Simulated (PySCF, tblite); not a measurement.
# C6H10GeN2: geometry, infrared bands and NMR shifts

What infrared bands and NMR shifts should C6H10GeN2 (`C#C[C@H](C#N)CC[NH][GeH3]`) show?

The runs use tblite 0.8.0 and PySCF 2.14.0, with density-fitted response routines of our own; the level of theory stands in each step. All values are computed, except where a source is named. Atoms are numbered from 0 throughout.

### 1 The starting structure

19 atoms, charge 0, multiplicity 1; geometry from: force field or distance geometry start.

Bonds of the start (Å): C0–C1 1.24, C1–C2 1.44, C2–C3 1.48, C3–N4 1.15, C2–C5 1.50, C5–C6 1.49, C6–N7 1.43, N7–Ge8 1.88, C0–H9 1.06, C2–H10 1.12, C5–H11 1.13, C5–H12 1.11, C6–H13 1.13, C6–H14 1.12, N7–H15 1.04, Ge8–H16 1.56, Ge8–H17 1.53, Ge8–H18 1.56.

### 2 Relaxing the molecule with GFN2-xTB

Job settings and geometry (Å):

```
{"job": {"kind": "relax", "xc": "GFN2-xTB", "basis": "xTB"}, "charge": 0, "multiplicity": 1}
C      2.753600     0.243100     1.807400
C      2.270600     0.310300     0.671800
C      1.716000     0.395400    -0.654100
C      1.147000     1.748600    -0.821000
N      0.692600     2.804200    -0.920000
C      0.724600    -0.693000    -0.927700
C     -0.454900    -0.756200    -0.027600
N     -1.296300     0.399500    -0.002700
Ge    -2.672900    -0.003900     1.205400
H      3.144100     0.176500     2.793000
H      2.555600     0.230200    -1.381700
H      1.275400    -1.670800    -0.788900
H      0.405500    -0.673600    -1.993200
H     -1.095500    -1.596800    -0.427300
H     -0.187300    -1.096400     1.010700
H     -1.756600     0.596800    -0.915500
H     -3.084700    -1.475200     0.907800
H     -2.261200     0.167200     2.673700
H     -3.885400     0.903400     0.812800
```

Started as:

```
$ OMP_NUM_THREADS=1 python probes_run.py task.json out
```

The driver reads the jobs from task.json and runs them one after another.

Log:

```text
step      E/eV     max force
  0    -695.84304    4.552
  1    -695.63381   12.310
  2    -696.15141    1.192
  3    -696.19964    0.653
  4    -696.24374    2.917
  5    -696.25911    2.112
  6    -696.29722    0.496
  7    -696.30939    0.229
  8    -696.33103    0.695
  9    -696.34794    0.664
 10    -696.36681    0.326
 11    -696.37894    0.202
 12    -696.38830    0.263
 13    -696.39613    0.260
 14    -696.40315    0.222
 15    -696.40928    0.153
 16    -696.41470    0.181
 17    -696.42024    0.206
 18    -696.42676    0.233
 19    -696.43271    0.159
 20    -696.43680    0.160
 21    -696.44046    0.175
 22    -696.44463    0.164
 23    -696.45013    0.165
 24    -696.45721    0.176
 25    -696.46369    0.169
 26    -696.46799    0.147
 27    -696.47126    0.132
 28    -696.47478    0.117
 29    -696.47806    0.107
 30    -696.48051    0.108
 31    -696.48240    0.117
 32    -696.48457    0.136
 33    -696.48730    0.127
 34    -696.48981    0.113
 35    -696.49132    0.077
 36    -696.49215    0.058
 37    -696.49293    0.062
 38    -696.49402    0.092
 39    -696.49542    0.109
 40    -696.49687    0.091
 41    -696.49828    0.089
 42    -696.49980    0.091
 43    -696.50170    0.139
 44    -696.50400    0.151
 45    -696.50627    0.103
 46    -696.50812    0.096
 47    -696.50966    0.086
 48    -696.51102    0.093
 49    -696.51224    0.088
 50    -696.51353    0.092
 51    -696.51514    0.106
 52    -696.51711    0.131
 53    -696.51924    0.134
 54    -696.52121    0.096
 55    -696.52302    0.100
 56    -696.52449    0.166
 57    -696.52657    0.107
 58    -696.52849    0.088
 59    -696.53119    0.099
 60    -696.53272    0.114
 61    -696.53478    0.111
 62    -696.53600    0.088
 63    -696.53689    0.090
 64    -696.53792    0.099
 65    -696.53954    0.127
 66    -696.54184    0.146
 67    -696.54537    0.159
 68    -696.54793    0.112
 69    -696.55117    0.166
 70    -696.55366    0.139
 71    -696.55702    0.191
 72    -696.56093    0.157
 73    -696.56496    0.193
 74    -696.56807    0.152
 75    -696.57049    0.240
 76    -696.57191    0.183
 77    -696.57506    0.076
 78    -696.57681    0.076
 79    -696.57819    0.116
 80    -696.57940    0.084
 81    -696.58097    0.153
 82    -696.58276    0.088
 83    -696.58420    0.072
 84    -696.58503    0.079
 85    -696.58576    0.112
 86    -696.58630    0.060
 87    -696.58681    0.069
 88    -696.58729    0.058
 89    -696.58767    0.066
 90    -696.58797    0.061
 91    -696.58829    0.064
 92    -696.58864    0.062
 93    -696.58897    0.050
 94    -696.58920    0.031
 95    -696.58936    0.037
 96    -696.58950    0.036
 97    -696.58965    0.028
 98    -696.58978    0.025
 99    -696.58990    0.027
100    -696.59003    0.029
101    -696.59016    0.024
102    -696.59030    0.027
103    -696.59048    0.034
104    -696.59070    0.054
105    -696.59102    0.068
106    -696.59141    0.090
107    -696.59175    0.171
108    -696.59222    0.056
109    -696.59275    0.137
110    -696.59312    0.125
111    -696.59360    0.072
112    -696.59452    0.070
113    -696.59480    0.068
114    -696.59534    0.041
115    -696.59567    0.042
116    -696.59609    0.072
117    -696.59657    0.054
118    -696.59713    0.047
119    -696.59752    0.031
120    -696.59783    0.030
121    -696.59806    0.029
122    -696.59828    0.033
123    -696.59856    0.032
124    -696.59893    0.034
125    -696.59933    0.038
126    -696.59958    0.041
127    -696.59989    0.038
128    -696.60023    0.033
129    -696.60063    0.030
130    -696.60085    0.033
131    -696.60111    0.032
132    -696.60134    0.038
133    -696.60170    0.037
134    -696.60208    0.049
135    -696.60239    0.050
136    -696.60265    0.042
137    -696.60293    0.030
138    -696.60324    0.032
139    -696.60352    0.039
140    -696.60371    0.028
141    -696.60383    0.028
142    -696.60398    0.024
143    -696.60415    0.018
144    -696.60429    0.017
145    -696.60435    0.015
146    -696.60438    0.015
147    -696.60441    0.009
```

Hardware: 1 thread of Arm Neoverse V2, shared host.

Step by step: (not every step is listed) (the energy doesn't fall at every step)

```csv
step,energy from step 0 (eV),largest force (eV/Å)
0,0.0000,4.5517
1,0.2092,12.3096
2,-0.3084,1.1916
3,-0.3566,0.6533
4,-0.4007,2.9169
5,-0.4161,2.1117
6,-0.4542,0.4957
7,-0.4664,0.2286
8,-0.4880,0.6950
21,-0.5974,0.1745
34,-0.6468,0.1126
47,-0.6666,0.0864
60,-0.6897,0.1136
73,-0.7219,0.1926
86,-0.7433,0.0599
99,-0.7469,0.0275
112,-0.7515,0.0697
125,-0.7563,0.0378
138,-0.7602,0.0315
142,-0.7609,0.0237
143,-0.7611,0.0185
144,-0.7613,0.0169
145,-0.7613,0.0154
146,-0.7613,0.0146
147,-0.7614,0.0094
```

Close pairs (by a distance rule), those that changed most:

```csv
bond,before (Å),after (Å),change (Å)
Ge8–H18,1.564,1.487,-0.078
N7–Ge8,1.875,1.801,-0.074
C5–C6,1.485,1.536,+0.050
Ge8–H16,1.557,1.512,-0.044
C2–C5,1.497,1.541,+0.043
Ge8–H17,1.534,1.493,-0.042
C0–C1,1.236,1.196,-0.040
C5–H11,1.131,1.092,-0.039
```

The end geometry stands in the next job.

### 3 Infrared spectrum with GFN2-xTB

Job settings and geometry (Å):

```
{"job": {"kind": "ir", "xc": "GFN2-xTB", "basis": "xTB"}, "charge": 0, "multiplicity": 1}
C      2.296828     0.141526     2.007018
C      1.925360     0.324934     0.884923
C      1.440880     0.547208    -0.469750
C      0.464465     1.616858    -0.419668
N     -0.263651     2.497635    -0.368802
C      0.848344    -0.739192    -1.076757
C     -0.327023    -1.291293    -0.257248
N     -1.480413    -0.432063    -0.296733
Ge    -2.221173     0.474873     1.071761
H      2.637602    -0.021088     2.985683
H      2.277063     0.890531    -1.096239
H      1.637678    -1.492667    -1.124242
H      0.508447    -0.525005    -2.093173
H     -0.565638    -2.294582    -0.639245
H     -0.017121    -1.394155     0.786254
H     -1.913235    -0.395693    -1.205152
H     -3.308416    -0.331995     1.745122
H     -1.135907     0.711975     2.069147
H     -2.813893     1.721445     0.519968
```

Log:

```text
mode    cm-1     km/mol
  1      23.2      0.89
  2      71.1     18.45
  3     108.0      1.88
  4     119.4      0.04
  5     127.2      1.70
  6     137.5      2.82
  7     172.8     32.45
  8     219.3     39.93
  9     231.8     27.43
 10     304.8     26.34
 11     317.6     14.50
 12     394.4      8.22
 13     424.5      1.69
 14     540.0      5.39
 15     555.4     63.86
 16     567.9     64.91
 17     596.7     52.98
 18     640.3    105.74
 19     661.6     15.96
 20     678.2     24.03
 21     765.3    193.24
 22     813.9    242.91
 23     835.8     11.35
 24     865.9    112.62
 25     895.1     21.41
 26     939.3      1.39
 27     990.6     10.83
 28    1046.8      1.65
 29    1093.7      4.46
 30    1129.1     44.82
 31    1150.7     50.00
 32    1188.3      8.59
 33    1236.0      9.40
 34    1266.2      2.52
 35    1326.5      1.67
 36    1331.7      3.50
 37    1361.2     47.60
 38    1462.4      0.85
 39    1473.3      0.25
 40    1902.2    383.72
 41    2032.2    335.35
 42    2110.3    369.64
 43    2290.2      9.23
 44    2391.9    167.63
 45    2862.7     94.13
 46    2879.0     17.74
 47    2957.5     12.25
 48    2974.7     55.83
 49    2981.5     40.91
 50    3398.3      8.70
 51    3454.7      4.09
```

The strongest bands and the atoms that carry them (share of the mass-weighted mode):

| cm⁻¹ | km/mol | atoms |
| --- | --- | --- |
| 640 | 105.7 | N7 36 %, H9 16 % |
| 765 | 193.2 | H17 49 %, H18 40 % |
| 814 | 242.9 | H18 39 %, H16 30 %, H17 25 % |
| 866 | 112.6 | H16 44 %, H17 32 %, H18 15 % |
| 1902 | 383.7 | H16 95 % |
| 2032 | 335.4 | H17 76 %, H18 20 % |
| 2110 | 369.6 | H18 77 %, H17 21 % |
| 2392 | 167.6 | C3 60 %, N4 39 % |

### 4 Nuclear shieldings: PBE0/pcSseg-1

The job, as its differences from that of step 3:

```diff
@@ -1,2 +1,2 @@
-{"job": {"kind": "ir", "xc": "GFN2-xTB", "basis": "xTB"}, "charge": 0, "multiplicity": 1}
+{"job": {"kind": "nmr", "xc": "PBE0", "basis": "pcSseg-1"}, "charge": 0, "multiplicity": 1}
 C      2.296828     0.141526     2.007018
```

Method: GIAO PBE0/pcSseg-1 NMR shielding, non-relativistic, gas phase.

Log:

```text
coarse grid: 73456 points
cycle   1  E = -2419.9967238714  dE =  5.711e-01  |g| = 1.019e+00  |ddm| = 4.209e+00
cycle   2  E = -2419.8094757470  dE =  1.872e-01  |g| = 1.352e+00  |ddm| = 1.599e+00
cycle   3  E = -2420.0736909101  dE = -2.642e-01  |g| = 4.521e-01  |ddm| = 1.161e+00
cycle   4  E = -2420.1152617510  dE = -4.157e-02  |g| = 1.052e-01  |ddm| = 3.359e-01
cycle   5  E = -2420.1170657567  dE = -1.804e-03  |g| = 3.852e-02  |ddm| = 9.744e-02
cycle   6  E = -2420.1173790840  dE = -3.133e-04  |g| = 9.578e-03  |ddm| = 3.473e-02
cycle   7  E = -2420.1173962050  dE = -1.712e-05  |g| = 4.268e-03  |ddm| = 9.201e-03
cycle   8  E = -2420.1174001649  dE = -3.960e-06  |g| = 8.392e-04  |ddm| = 3.606e-03
final grid: 155992 points
cycle   9  E = -2420.1173722770  dE =  8.188e-08  |g| = 1.236e-03  |ddm| = 3.108e-03
cycle  10  E = -2420.1173714836  dE =  7.935e-07  |g| = 2.220e-03  |ddm| = 2.554e-03
cycle  11  E = -2420.1173725831  dE = -1.099e-06  |g| = 3.510e-04  |ddm| = 1.660e-03
cycle  12  E = -2420.1173726107  dE = -2.763e-08  |g| = 6.928e-05  |ddm| = 2.860e-04
cycle  13  E = -2420.1173726116  dE = -9.354e-10  |g| = 2.013e-05  |ddm| = 5.934e-05
converged SCF energy = -2420.1173726116

GIAO shielding tensors (ppm)
atom      isotropic    diamagn.    paramagn.     s11        s22        s33       span
  0 C      105.547     257.174    -151.627     30.720     37.374    248.547    217.827
  1 C      103.821     265.310    -161.489      5.495     12.328    293.640    288.145
  2 C      166.620     245.541     -78.920    158.065    167.339    174.456     16.391
  3 C       62.424     261.827    -199.403    -54.323    -47.188    288.782    343.105
  4 N      -38.897     339.828    -378.725   -195.445   -183.263    262.017    457.462
  5 C      146.530     247.665    -101.135    140.771    144.373    154.444     13.674
  6 C      139.092     243.085    -103.993    115.421    135.618    166.236     50.815
  7 N      253.225     328.715     -75.490    209.382    232.378    317.915    108.534
  8 Ge    1455.096    2756.991   -1301.895   1344.160   1393.039   1628.088    283.927
  9 H       29.888      33.983      -4.095     24.397     24.982     40.285     15.888
 10 H       28.119      26.218       1.901     24.028     25.325     35.003     10.975
 11 H       30.169      30.118       0.050     25.814     27.950     36.742     10.928
 12 H       30.145      31.145      -1.000     26.538     28.247     35.650      9.112
 13 H       28.095      29.137      -1.042     21.142     27.634     35.509     14.366
 14 H       28.270      30.965      -2.695     24.726     27.678     32.407      7.681
 15 H       32.826      35.034      -2.208     22.560     31.732     44.185     21.625
 16 H       27.035      28.666      -1.631     19.624     21.962     39.519     19.894
 17 H       27.129      30.888      -3.759     19.529     24.975     36.882     17.353
 18 H       27.132      30.293      -3.161     20.241     23.143     38.012     17.771
```

It took 58 s on 1 thread of Arm Neoverse V2, shared host; peak memory 1.1 GiB.

The references, computed at this level on geometries of the same kind, shield at (ppm): ¹H TMS 31.72, ¹³C TMS 186.9, ¹⁵N NH3 267.7, ⁷³Ge GeMe4 1331. Their shielding less the atom's gives the shift. The references are single molecules in the gas phase, so shifts against H2O, NH3, PH3, H3PO4 or CFCl3 are not on the usual liquid scales and can be off by tens of ppm. Atoms listed in one row are averaged.

| atoms | environment | σ (ppm) | δ (ppm) |
| --- | --- | --- | --- |
| C3 | nitrile carbon | 62.4 | 124.5 |
| C1 | alkyne carbon | 103.8 | 83.1 |
| C0 | terminal alkyne carbon | 105.5 | 81.4 |
| C6 | sp3 CH2 bonded to N | 139.1 | 47.8 |
| C5 | sp3 CH2 | 146.5 | 40.4 |
| C2 | sp3 CH α to a nitrile | 166.6 | 20.3 |
| H16, H17, H18 | hydrogen on a germanium bonded to N | 27.10 | 4.62 |
| H13 | hydrogen on an sp3 CH2 bonded to N | 28.10 | 3.62 |
| H10 | hydrogen on an sp3 CH α to a nitrile | 28.12 | 3.60 |
| H14 | hydrogen on an sp3 CH2 bonded to N | 28.27 | 3.45 |
| H9 | hydrogen on a terminal alkyne carbon | 29.89 | 1.83 |
| H12 | hydrogen on an sp3 CH2 | 30.15 | 1.57 |
| H11 | hydrogen on an sp3 CH2 | 30.17 | 1.55 |
| H15 | hydrogen on a nitrogen bonded to C, Ge | 32.83 | -1.11 |
| N4 | nitrile nitrogen | -38.9 | 306.6 |
| N7 | nitrogen bonded to C, Ge, H | 253.2 | 14.5 |
| Ge8 | germanium bonded to N, 3 H | 1455 | -124 |

Charges from the same density, by scheme (e):

| atoms | Mulliken | IAO | Hirshfeld | ESP fit |
| --- | --- | --- | --- | --- |
| C0 | -0.35 | -0.22 | -0.09 | -0.44 |
| C1 | 0.30 | -0.03 | -0.03 | 0.04 |
| C2 | -0.29 | -0.15 | 0.01 | -0.07 |
| C3 | 0.17 | 0.15 | 0.09 | 0.37 |
| N4 | -0.26 | -0.24 | -0.21 | -0.47 |
| C5 | -0.15 | -0.25 | -0.06 | -0.18 |
| C6 | 0.03 | -0.14 | -0.03 | 0.03 |
| N7 | -0.78 | -0.66 | -0.25 | -0.61 |
| Ge8 | 0.45 | 0.63 | 0.34 | 0.33 |

Mayer bond orders: C0–C1 2.56, C1–C2 0.96, C2–C3 0.97, C3–N4 3.00, C2–C5 1.02, C5–C6 1.02, C6–N7 0.97, N7–Ge8 0.83.

Orbitals, density, ELF and potential are computed afterwards from the orbital file.

Frontier orbitals at PBE0/pcSseg-1, with the share of their density that lies nearest to each atom:

| orbital | energy (eV) | lies on |
| --- | --- | --- |
| HOMO | -6.36 | N7 60 %; H15, H16 about 7 % each |
| LUMO | 0.23 | C0, C1 about 20 % each; N4 17 %; C3 16 % |

ELF in a plane through or near 6 of the atoms.

Values, 10 rows by 14 columns:
```
0.00 0.00 0.00 0.00 0.00 0.00 0.00 0.00 0.00 0.00 0.00 0.00 0.00 0.00
0.00 0.00 0.00 0.00 0.00 0.00 0.00 0.00 0.00 0.00 0.00 0.00 0.00 0.00
0.00 0.00 0.00 0.10 0.37 0.39 0.13 0.03 0.94 0.56 0.01 0.00 0.00 0.00
0.00 0.00 0.05 0.52 0.76 0.84 0.44 0.30 1.00 0.87 0.18 0.07 0.01 0.00
0.00 0.00 0.03 0.46 0.68 0.15 0.35 0.02 0.40 0.73 0.29 0.35 0.06 0.00
0.00 0.00 0.00 0.01 0.09 0.54 0.39 0.17 0.82 0.70 0.20 0.09 0.02 0.00
0.00 0.00 0.00 0.01 0.39 0.65 0.32 0.18 0.73 0.95 0.12 0.00 0.00 0.00
0.00 0.00 0.00 0.00 0.11 0.21 0.90 0.06 0.05 0.56 0.01 0.00 0.00 0.00
0.00 0.00 0.00 0.00 0.00 0.01 0.05 0.00 0.00 0.00 0.00 0.00 0.00 0.00
0.00 0.00 0.00 0.00 0.00 0.00 0.00 0.00 0.00 0.00 0.00 0.00 0.00 0.00
```
The map spans 12.0 Å across and 10.8 Å up, centred on the molecule. Atoms in the plane (x, y in Å): C1 (-1.8, 1.0), C5 (-1.0, -1.3), N7 (1.4, -0.8), Ge8 (2.3, 0.8), H15 (1.8, -1.6), H17 (1.3, 1.9).

On the surface of density 0.002 e/bohr³ the electrostatic potential runs from -1.73 V near N4 to 1.56 V near H9.

### 5 Outcome

| quantity | value |
| --- | --- |
| strongest single infrared mode (GFN2-xTB) | 1902 cm⁻¹, 384 km/mol |
| zero-point energy (GFN2-xTB) | 86.2 kcal/mol |
| ¹³C shifts against TMS (PBE0/pcSseg-1) | 124.5, 83.1, 81.4, 47.8, 40.4, 20.3 ppm |
| ¹H shifts against TMS (PBE0/pcSseg-1, means over atoms taken as alike) | 4.62, 3.62, 3.60, 3.45, 1.83, 1.57, 1.55, -1.11 ppm |
| ¹⁵N shifts against NH3 (PBE0/pcSseg-1) | 306.6, 14.5 ppm |
| ⁷³Ge shifts against GeMe4 (PBE0/pcSseg-1) | -124 ppm |
| surface potential, least and greatest | -1.73 V and 1.56 V |

What this shows: The optimisation took 147 steps and gained 0.761 eV; among the close pairs (by a distance rule), Ge8–H18 changed most, from 1.564 to 1.487 Å. No mode is imaginary among the 51: a minimum at this level. The strongest single mode, at 1902 cm⁻¹, moves mainly H16. Unscaled tight-binding wavenumbers are off by several per cent, some by more. Its intensities can rank the bands wrongly. The most deshielded carbon is C3 (nitrile carbon), at 124.5 ppm: this is the usual window of a C≡N carbon, which has no attached hydrogen. At PBE0/pcSseg-1: Shielding is most anisotropic at N4 (span 457 ppm, paramagnetic term -379 ppm). Spin-orbit coupling is left out, which matters for shieldings and couplings at and beside the heavy atoms.
